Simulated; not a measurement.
**CoF: one candidate structure**

Aim: relax CoF from this start, litharge type (P4/nmm, No. 129), and see where it ends.


Method: DFT PBE, scalar-relativistic, plane waves, PAW.

**1. The starting structure**

Symmetry: P4/nmm, No. 129, tetragonal system. Conventional cell: a = 3.241 Å, b = 3.241 Å, c = 4.095 Å, α = 90.00°, β = 90.00°, γ = 90.00°. Around Co (site symmetry 4mm) lie 4 F at 1.88 Å. F (site symmetry -4m2) is surrounded by 4 Co at 1.88 Å.

Coordinates:

```cif
data_structure
_symmetry_space_group_name_H-M 'P4/nmm:1'
_symmetry_Int_Tables_number 129
_cell_length_a 3.2408
_cell_length_b 3.2408
_cell_length_c 4.0951
_cell_angle_alpha 90.000
_cell_angle_beta 90.000
_cell_angle_gamma 90.000
_cell_volume 43.01
loop_
_atom_site_label
_atom_site_type_symbol
_atom_site_symmetry_multiplicity
_atom_site_Wyckoff_symbol
_atom_site_fract_x
_atom_site_fract_y
_atom_site_fract_z
_atom_site_occupancy
Co1 Co 2 c 0.00000 0.50000 0.23510 1
F1 F 2 a 0.00000 0.00000 0.00000 1
```

This is candidate A: litharge type (P4/nmm, No. 129).

**2. Probe: one point at the start (candidate A)**

File input.yaml:

```yaml
crystal:
  lattice:
    - [3.2408203727, 0.0, 0.0]
    - [0.0, 3.2408203727, 0.0]
    - [0.0, 0.0, 4.0950583514]
  atoms:
    - { symbol: Co, position: [0.0, 0.5, 0.2351], spin: 3.0 }
    - { symbol: Co, position: [0.5, 0.0, 0.7649], spin: 3.0 }
    - { symbol: F, position: [0.0, 0.0, 0.0] }
    - { symbol: F, position: [0.5, 0.5, 0.0] }
basis:
  ecutwfc: 420
kpoints:
  mp_grid: { grid: [6, 6, 4] }
hamiltonian:
  xc: pbe
scf:
  occupations: { method: gaussian, width: 0.1 }
  lower_state_search: "off"
output:
  forces: true
  stress: true
  eigenvalues: true
  populations: true
magnetization:
  spin_polarized: true
```

Run with:

```sh
> dft run input.yaml --threads 1 --pin off --max-ram 2560MiB --backend cpu --events-out ev --progress --plain --runs-dir out
```

Output, cut to the lines that bear on the results:

```text
Warning: RAYON_NUM_THREADS=1 ignored (pool sized by the plan → 1); use --threads N
[...]
Pseudopotentials: kind: paw
Pseudopotential: Co, paw, valence charge 17, recommended cutoff 420 eV (normal), Co.paw
Pseudopotential: F, paw, valence charge 7, recommended cutoff 420 eV (normal), F.paw
Functional definition: PBE
[...]
Crystal: 4 atoms, lattice volume = 43.010 Å³
Basis set: ecut = 420 eV, 845 PW (Γ), exchange–correlation on 48×48×60 points (8 copies of the dense FFT grid, shifted against one another)
Bands: 33, of which v1, the nominal top of the filled ones, is band 24 counted from 1 (23 counted from 0)
Symmetry: 16 space group operations
Space group: P4/nmm (ITA 129), of the structure as read, at distance tolerance 3.5e-5 Å
[...]
Fermi energy:    12.566869 eV
[...]
--- Forces (eV/Å), atoms counted from 1 ---
  atom   1  Co     0.00000000     0.00000000     6.12716218
  atom   2  Co     0.00000000     0.00000000    -6.12716218
  atom   3  F      0.00000000     0.00000000    -0.00000000
  atom   4  F     -0.00000000     0.00000000     0.00000000
[...]
--- Stress (GPa, compression-positive) ---
       47.608543       0.000000       0.000000
        0.000000      47.608543       0.000000
        0.000000       0.000000      33.720540
  P = ⅓ Tr σ = 42.9792 GPa (429.792 kbar)
--- Band table (eV; the first three rows and the last of 60) ---
[...]
--- Löwdin populations: 4 sites ---
  site symbol       q [e]    m [muB]
     0     Co     16.2701     2.1365
     1     Co     16.2701     2.1365
     2      F      7.5451     0.1943
     3      F      7.5451     0.1943
  spilling = 0.007700 (of n_electrons = 48.000000)
```

Wall time 7 s (1 thread of Arm Neoverse V2, shared host); peak memory 0.33 GiB.

Per atom:

```
atom  moment in the atom's sphere (μB)  Löwdin electrons
 Co1                              2.06             16.27
 Co2                              2.06             16.27
  F3                              0.14              7.55
  F4                              0.14              7.55
```

The Löwdin counts miss 0.37 of the 48 electrons, which the atomic orbitals do not span, so they are no charges.

From the probe: pressure 43.0 GPa, largest force 6.13 eV/Å, gap on this mesh none (metal). With stress or forces this large, a rough relaxation on a coarse mesh goes ahead of the careful one.

**3. Rough relaxation on the coarse mesh (candidate A)**

File input.yaml:

```yaml
crystal:
  lattice:
    - [3.2408203727, 0.0, 0.0]
    - [0.0, 3.2408203727, 0.0]
    - [0.0, 0.0, 4.0950583514]
  atoms:
    - { symbol: Co, position: [0.0, 0.5, 0.2351], spin: 2.26 }
    - { symbol: Co, position: [0.5, 0.0, 0.7649], spin: 2.26 }
    - { symbol: F, position: [0.0, 0.0, 0.0], spin: 0.16 }
    - { symbol: F, position: [0.5, 0.5, 0.0], spin: 0.16 }
basis:
  ecutwfc: 420
kpoints:
  mp_grid: { grid: [6, 6, 4] }
hamiltonian:
  xc: pbe
scf:
  occupations: { method: gaussian, width: 0.1 }
  lower_state_search: "off"
output:
  forces: true
  stress: true
  eigenvalues: true
  populations: true
magnetization:
  spin_polarized: true
relax:
  adjacent_minimum: "off"
  f_tol: 0.04
  max_steps: 70
  cell: { stress_tol: 0.4 }
```

Run with:

```sh
> dft run input.yaml --threads 1 --pin off --max-ram 2560MiB --backend cpu --events-out ev --progress --plain --runs-dir out
```

Output:

```text
Warning: RAYON_NUM_THREADS=1 ignored (pool sized by the plan → 1); use --threads N
Engine: dft, aarch64-unknown-linux-gnu
Pseudopotentials: kind: paw
Pseudopotential: Co, paw, valence charge 17, recommended cutoff 420 eV (normal), Co.paw
Pseudopotential: F, paw, valence charge 7, recommended cutoff 420 eV (normal), F.paw
Functional definition: PBE
  parameter kappa = 0.804
  parameter beta = 0.06672455060314922
  exchange = pbe_x(kappa = kappa, mu = beta*pi^2/3)
  correlation = pbe_c(beta = beta)
Crystal: 4 atoms, lattice volume = 43.010 Å³
Basis set: ecut = 420 eV, 845 PW (Γ), exchange–correlation on 48×48×60 points (8 copies of the dense FFT grid, shifted against one another)
Bands: 32, of which v1, the nominal top of the filled ones, is band 24 counted from 1 (23 counted from 0)
Symmetry: 16 space group operations
Space group: P4/nmm (ITA 129), of the structure as read, at distance tolerance 3.5e-5 Å
Magnetic group: BNS 129.411 (UNI 1071), of the structure as read, at distance tolerance 3.5e-5 Å
k-points: 30 of 144
Non-local potential: Co, projectors of the file, l = 0: 3, l = 1: 2, l = 2: 3, l = 3: 1
Non-local potential: F, projectors of the file, l = 0: 2, l = 1: 2, l = 2: 1
PAW form: soft (Blöchl's): semilocal exchange-correlation on the pseudo side does not see the compensation charge
PAW one-centre angular grid: Co, 590 points (default); XC on 64 Gauss nodes
PAW one-centre angular grid: F, 110 points (default); XC on 64 Gauss nodes
Initial density: superposition of atomic densities (chi_scale 0.1, normalization cell, long waves kept (reshape's long-wave potential 0.21 eV rms))
Starting moments: Σ|m| = 4.84 μB on 4 of 4 sites
Initial wavefunctions: pseudopotential atomic-orbital guess
Functional: x = pbe(κ = 0.804, μ = 0.2195149727645171), c = pbe(β = 0.06672455060314922)
SCF iter   1: F=—  HF=-11890.904921 eV  |F-HF|=—  |Δ(HF+E_count)|=         —  Δρ=5.71e-1 (↑2.78e-1 ↓5.71e-1)  dr2=2.33e2  dr2_m=1.41e1  M=0.805 μB ∫|m|=0.869 μB  β_m=0.30  ethr=3.10e-3  ⟨swp⟩=5.5  Hψ=7051  notcnv=0
preconditioner: auto → Kerker (q_TF=auto, 2.779 Å⁻¹)  [metal: Δε(μ)=0.040 eV  Ē_g=13.647 eV  σ=0.100 eV  W_gap=0.22  n_scr=18 (ndim 8)  ℏωp=32.0 eV  f_vac=0.000  D(μ)=2.16/eV (n_scr^D=18)]
spin=Collinear: Kerker preconditioning applied to the charge; magnetization (m = ρ↑ − ρ↓) channel mixes plain (no charge-response kernel on spin).
SCF iter   2: F=—  HF=-11865.226220 eV  |F-HF|=—  |Δ(HF+E_count)|=    2.57e1  Δρ=1.61e-1 (↑7.53e-2 ↓1.61e-1)  dr2=7.96e0  dr2_m=1.72e0  M=4.388 μB ∫|m|=4.460 μB  β_m=0.30  ethr=3.10e-3  ⟨swp⟩=4.0  Hψ=5334  notcnv=0  defer=172
SCF iter   3: F=—  HF=-11863.736318 eV  |F-HF|=—  |Δ(HF+E_count)|=    1.49e0  Δρ=7.95e-2 (↑5.34e-2 ↓7.95e-2)  dr2=2.32e0  dr2_m=9.82e-1  M=4.389 μB ∫|m|=4.506 μB  β_m=1.00  ethr=3.10e-3  ⟨swp⟩=3.1  Hψ=4378  notcnv=0  defer=146
SCF iter   4: F=—  HF=-11863.429215 eV  |F-HF|=—  |Δ(HF+E_count)|=   3.07e-1  Δρ=2.34e-2 (↑2.34e-2 ↓1.64e-2)  dr2=9.34e-1  dr2_m=4.18e-2  M=4.452 μB ∫|m|=4.655 μB  β_m=1.00  ethr=3.10e-3  ⟨swp⟩=2.8  Hψ=4196  notcnv=0  defer=149
SCF iter   5: F=—  HF=-11863.591942 eV  |F-HF|=—  |Δ(HF+E_count)|=   1.63e-1  Δρ=1.87e-2 (↑1.35e-2 ↓1.87e-2)  dr2=3.36e-1  dr2_m=4.95e-2  M=4.550 μB ∫|m|=4.801 μB  β_m=0.30  ethr=1.95e-3  ⟨swp⟩=2.6  Hψ=2839  notcnv=0  defer=149
SCF iter   6: F=—  HF=-11863.616620 eV  |F-HF|=—  |Δ(HF+E_count)|=   2.47e-2  Δρ=1.24e-2 (↑1.24e-2 ↓1.07e-2)  dr2=8.51e-2  dr2_m=3.93e-2  M=4.553 μB ∫|m|=4.820 μB  β_m=0.30  ethr=6.99e-4  ⟨swp⟩=2.0  Hψ=2713  notcnv=0  defer=161
SCF iter   7: F=—  HF=-11863.620281 eV  |F-HF|=—  |Δ(HF+E_count)|=   3.66e-3  Δρ=1.61e-2 (↑1.61e-2 ↓7.25e-3)  dr2=5.42e-2  dr2_m=2.83e-2  M=4.546 μB ∫|m|=4.824 μB  β_m=0.30  ethr=1.77e-4  ⟨swp⟩=2.8  Hψ=3490  notcnv=0  defer=161
Mixer restart at iter 7: flushing history
spin-set hold released at iteration 7 (site moments contracting): the magnetisation degrees of freedom join the quasi-Newton model from the next iteration; the mixer history was flushed
SCF iter   8: F=—  HF=-11863.686011 eV  |F-HF|=—  |Δ(HF+E_count)|=   6.57e-2  Δρ=1.44e-2 (↑1.44e-2 ↓5.03e-3)  dr2=5.37e-2  dr2_m=1.75e-2  M=4.549 μB ∫|m|=4.837 μB  β_m=0.65  ethr=1.13e-4  ⟨swp⟩=1.5  Hψ=2433  notcnv=0  defer=161
SCF iter   9: F=—  HF=-11863.761905 eV  |F-HF|=—  |Δ(HF+E_count)|=   7.59e-2  Δρ=1.13e-2 (↑6.27e-3 ↓1.13e-2)  dr2=6.21e-2  dr2_m=3.05e-3  M=4.585 μB ∫|m|=4.919 μB  β_m=0.50  ethr=1.12e-4  ⟨swp⟩=2.1  Hψ=3526  notcnv=0  defer=161
SCF iter  10: F=—  HF=-11863.748458 eV  |F-HF|=—  |Δ(HF+E_count)|=   1.34e-2  Δρ=2.23e-3 (↑1.15e-3 ↓2.23e-3)  dr2=6.08e-4  dr2_m=7.22e-4  M=4.569 μB ∫|m|=4.904 μB  β_m=0.75  ethr=1.12e-4  ⟨swp⟩=2.1  Hψ=2703  notcnv=0  defer=161
SCF iter  11: F=—  HF=-11863.750234 eV  |F-HF|=—  |Δ(HF+E_count)|=   1.78e-3  Δρ=1.71e-3 (↑4.47e-4 ↓1.71e-3)  dr2=1.15e-3  dr2_m=1.77e-4  M=4.571 μB ∫|m|=4.913 μB  β_m=0.87  ethr=1.27e-6  ⟨swp⟩=2.0  Hψ=3809  notcnv=0  defer=157
SCF iter  12: F=—  HF=-11863.750126 eV  |F-HF|=—  |Δ(HF+E_count)|=   1.08e-4  Δρ=2.35e-4 (↑1.89e-4 ↓2.35e-4)  dr2=5.63e-5  dr2_m=2.75e-6  M=4.569 μB ∫|m|=4.916 μB  β_m=0.86  ethr=1.27e-6  ⟨swp⟩=2.0  Hψ=3203  notcnv=0  defer=157
SCF iter  13: F=—  HF=-11863.750090 eV  |F-HF|=—  |Δ(HF+E_count)|=   3.60e-5  Δρ=9.71e-5 (↑6.67e-5 ↓9.71e-5)  dr2=7.01e-6  dr2_m=4.04e-7  M=4.569 μB ∫|m|=4.915 μB  β_m=0.93  ethr=1.17e-7  ⟨swp⟩=2.0  Hψ=2710  notcnv=0  defer=157
SCF iter  14: F=—  HF=-11863.750091 eV  |F-HF|=—  |Δ(HF+E_count)|=   5.44e-7  Δρ=4.86e-5 (↑4.86e-5 ↓4.40e-5)  dr2=3.67e-6  dr2_m=8.34e-9  M=4.569 μB ∫|m|=4.915 μB  β_m=0.96  ethr=1.46e-8  ⟨swp⟩=2.1  Hψ=2500  notcnv=0  defer=157
SCF iter  15: F=—  HF=-11863.750090 eV  |F-HF|=—  |Δ(HF+E_count)|=   6.33e-7  Δρ=9.44e-6 (↑9.44e-6 ↓9.11e-6)  dr2=2.04e-7  dr2_m=1.30e-9  M=4.569 μB ∫|m|=4.915 μB  β_m=0.98  ethr=7.65e-9  ⟨swp⟩=2.0  Hψ=2292  notcnv=0  defer=157
SCF iter  16: F=-11863.750090 eV  HF=-11863.750090 eV  |F-HF|=1.38e-8  |Δ(HF+E_count)|=   2.91e-8  Δρ=5.25e-6 (↑2.72e-6 ↓5.25e-6)  dr2=2.32e-8  dr2_m=7.20e-10  M=4.569 μB ∫|m|=4.915 μB  ethr=2.08e-10  ⟨swp⟩=10.2  Hψ=8564  notcnv=0
SCF 1 converged in 16 iterations: F = -11863.750090 eV  dr2 = 2.32e-8
relax step   1: F+E_penalty+E_count = -11863.75009003 eV  Δ(F+E_penalty+E_count) = +0.000e0 eV  max|allowed force component| = 6.127e0 eV/Å  Δτ_max = 0.0000 Å  P = +42.979 GPa  Ω = 43.010 Å³  (16 SCF iters, dr2 threshold 1.00e-7 eV, accepted)
[... from here on, the SCF cycles and remarks between the steps are left out ...]
relax step   2: F+E_penalty+E_count = -11864.97774227 eV  Δ(F+E_penalty+E_count) = -1.228e0 eV  max|allowed force component| = 3.628e0 eV/Å  Δτ_max = 0.1382 Å  P = +26.846 GPa  Ω = 42.326 Å³  energy of the carried Pulay correction = +2.707e-3 eV  (10 SCF iters, dr2 threshold 4.00e-7 eV, accepted)
relax step   3: F+E_penalty+E_count = -11865.82581557 eV  Δ(F+E_penalty+E_count) = -8.481e-1 eV  max|allowed force component| = 1.266e0 eV/Å  Δτ_max = 0.1225 Å  P = +5.418 GPa  Ω = 45.025 Å³  energy of the carried Pulay correction = -7.733e-3 eV  (10 SCF iters, dr2 threshold 4.00e-7 eV, accepted)
relax step   4: F+E_penalty+E_count = -11865.95994336 eV  Δ(F+E_penalty+E_count) = -1.341e-1 eV  max|allowed force component| = 1.423e-1 eV/Å  Δτ_max = 0.1031 Å  P = -0.520 GPa  Ω = 44.933 Å³  energy of the carried Pulay correction = -7.388e-3 eV  (10 SCF iters, dr2 threshold 4.00e-7 eV, accepted)
relax step   5: F+E_penalty+E_count = -11865.96256101 eV  Δ(F+E_penalty+E_count) = -2.618e-3 eV  max|allowed force component| = 2.420e-2 eV/Å  Δτ_max = 0.0106 Å  P = +0.099 GPa  Ω = 44.915 Å³  energy of the carried Pulay correction = -7.321e-3 eV  (7 SCF iters, dr2 threshold 4.00e-7 eV, accepted)
relax step   6: F+E_penalty+E_count = -11865.97194298 eV  Δ(F+E_penalty+E_count) = -9.382e-3 eV  max|allowed force component| = 2.391e-2 eV/Å  Δτ_max = 0.0000 Å  P = +0.497 GPa  Ω = 44.915 Å³  stress off target by 5.11e-1 GPa  SCF on the basis re-selected at this cell (its energy is not comparable with the rows above)  (7 SCF iters)
relax step   7: F+E_penalty+E_count = -11865.97151462 eV  Δ(F+E_penalty+E_count) = +4.284e-4 eV  max|allowed force component| = 3.716e-3 eV/Å  Δτ_max = 0.0003 Å  P = -0.003 GPa  Ω = 45.100 Å³  energy of the carried Pulay correction = -7.175e-4 eV  (7 SCF iters, dr2 threshold 4.00e-7 eV, accepted)
relax step   8: F+E_penalty+E_count = -11865.97226380 eV  Δ(F+E_penalty+E_count) = -7.492e-4 eV  max|allowed force component| = 3.775e-3 eV/Å  Δτ_max = 0.0000 Å  P = +0.011 GPa  Ω = 45.100 Å³  stress off target by 4.07e-2 GPa  SCF on the basis re-selected at this cell (its energy is not comparable with the rows above)  (5 SCF iters)
basis re-selected at this cell: Δ(F+E_penalty+E_count) = -7.492e-4 eV, ΔP = +0.014 GPa vs the last step (what re-selecting the basis moved, of the pressure what is left beyond the Pulay correction that the steps carried, after the strain that the cell walked since its last selection, with what the two solves' SCF thresholds leave and, on support functions, any second-order correction that the steps lacked; it is no measure of the basis error at this ecutwfc). This SCF's stress stands 4.07e-2 GPa from its target on what of the cell is left free (relax.cell.stress_tol is 4.00e-1 GPa) and its largest allowed force component is 3.78e-3 eV/Å (relax.f_tol is 4.00e-2 eV/Å): within both
SCF converged after 5 iterations
Magnetization: 4.6244 μB (26.3122 up, 21.6878 down)
Absolute magnetization: 5.0297 μB (∫|ρ↑−ρ↓|, with the PAW one-centre terms)
Spin contamination: 0.1332 ħ² per cell (⟨S²⟩ above its minimum at these occupations)
Per-site moments (μB) at R_I (Å): [(2.229938649713824, 0.8748269938939015), (2.2299386497138243, 0.8748269938939015), (0.10334064607216302, 0.8748269938939015), (0.10334064607216313, 0.8748269938939015)]
Free energy (F): -11865.972264 eV
Harris-Foulkes:  -11865.972264 eV  (|F-HF|=1.39e-9)
Internal energy: -11865.952152 eV  (E = F + TS)
E sigma→0 (E₀):  -11865.962208 eV
Entropy (-TS):   -0.020112 eV (-5.028 meV/atom)
Fermi energy:    10.743746 eV
--- Per-component energies (eV) ---
  E_band       = -761.131227
  E_kinetic    = 1301.250949
  E_local      = -7762.939172  (includes V_loc(G=0)·N_el)
  E_nonlocal   = 1074.032460
  E_hartree    = 3173.598832
  E_xc         = -468.870047
  E_vxc        = -603.204166  (∫ρ·V_xc dr)
  E_paw        = -3437.776721  (= ΣΔE_a)
  E_vpaw       = -1117.473207  (= ΣTr[D̂ρ^β])
  E_aug_tail   = 0.003839  (compensation charges beyond the density's cutoff)
  E_ewald      = -5745.252291
  E_smearing   = -0.020112  (= −TS)
  E_closure    = -0.000000  (closes the sum)
  Σ components = -11865.972264   (vs F -11865.972264, Δ=0.00e0)
--- Forces (eV/Å), atoms counted from 1 ---
  atom   1  Co     0.00000000     0.00000000    -0.00377543
  atom   2  Co     0.00000000     0.00000000     0.00377543
  atom   3  F      0.00000000     0.00000000     0.00000000
  atom   4  F      0.00000000     0.00000000     0.00000000
  max |Σ_I F_I| component: 2.78e-17 eV/Å
--- Stress (GPa, compression-positive) ---
       -0.004051       0.000000       0.000000
        0.000000      -0.004051       0.000000
        0.000000       0.000000       0.040659
  P = ⅓ Tr σ = 0.0109 GPa (0.109 kbar)
--- Band table (eV; the first three rows and the last of 60) ---
  k-point 0 ↑: bands = ["-85.7867", "-85.7781", "-49.1509", "-49.1509", "-49.1204", "-49.1204", "-48.8943", "-48.8682", "-14.2092", "-12.4300", "3.4886", "3.5785", "3.5785", "4.7910", "6.5911", "6.5911", "6.9389", "7.2117", "8.3112", "8.3903", "8.4891", "8.4891", "9.0343", "9.0343", "9.1075", "9.1123", "9.3130", "20.1822", "20.6874", "20.8769", "20.8769", "21.4730"]
[... 3 lines left out ...]
--- Relaxed structure (6 steps of the walk, 6 accepted, 2 SCFs on fresh bases) ---
  F+E_penalty+E_count = -11865.97226380 eV   max|allowed force component| = 3.775e-3 eV/Å   (the final SCF, on the basis selected at the relaxed cell)
  cell:  # Å, volume = 45.1000 Å³
    - [3.293429246140462, 4.453609310686825e-34, 0.0]
    - [4.453609310686825e-34, 3.293429246140462, 0.0]
    - [0.0, 0.0, 4.157952446718849]
  atoms:
    - { symbol: Co, position: [3.8070572532076724e-35, 0.5, 0.32141968941526] }
    - { symbol: Co, position: [0.5, -1.508894643039621e-36, 0.6785803105847399] }
    - { symbol: F, position: [-4.178477473032812e-35, 5.4552344786817265e-36, -8.472277203980489e-19] }
    - { symbol: F, position: [0.5, 0.5, -8.472277203980487e-19] }
--- Löwdin populations: 4 sites ---
  site symbol       q [e]    m [muB]
     0     Co     16.2296     2.2350
     1     Co     16.2296     2.2350
     2      F      7.5909     0.1288
     3      F      7.5909     0.1288
  spilling = 0.007477 (of n_electrons = 48.000000)
```

Wall time 41 s (1 thread of Arm Neoverse V2, shared host); peak memory 0.35 GiB.

The steps of the relaxation:

| step | E - E(step 1) (eV/cell) | largest force component (eV/Å) | pressure (GPa) | volume (Å³) |
| --- | --- | --- | --- | --- |
| 1 | 0.0000 | 6.1271 | 42.98 | 43.01 |
| 2 | -1.2277 | 3.6276 | 26.85 | 42.33 |
| 3 | -2.0757 | 1.2661 | 5.42 | 45.03 |
| 4 | -2.2099 | 0.1423 | -0.52 | 44.93 |
| 5 | -2.2125 | 0.0242 | 0.10 | 44.92 |
| 6 | -2.2219 | 0.0239 | 0.50 | 44.92 |
| 7 | -2.2214 | 0.0037 | 0.00 | 45.10 |
| 8 | -2.2222 | 0.0038 | 0.01 | 45.10 |

Step 1 is the start. Steps 6, 8 each repeat the geometry before them on a plane-wave basis chosen anew, so the energy can jump there without any move.

|  | before | after | change |
| --- | --- | --- | --- |
| a (Å) | 3.241 | 3.293 | +1.6 % |
| b (Å) | 3.241 | 3.293 | +1.6 % |
| c (Å) | 4.095 | 4.158 | +1.5 % |
| volume (Å³/atom) | 10.75 | 11.27 | +4.9 % |
| shortest distance (Å) | 1.885 | 2.121 | +12.5 % |
| space group (0.01 Å) | P4/nmm | P4/nmm | same |

The run keeps the 16 symmetry operations of the start, so it could not have lowered the symmetry.

By site:

```
atom  moment in the atom's sphere (μB)  Löwdin electrons
 Co1                              2.23             16.23
 Co2                              2.23             16.23
  F3                              0.10              7.59
  F4                              0.10              7.59
```

The Löwdin counts miss 0.36 of the 48 electrons, which the atomic orbitals do not span, so they are no charges.

[end of part 1 of 4]
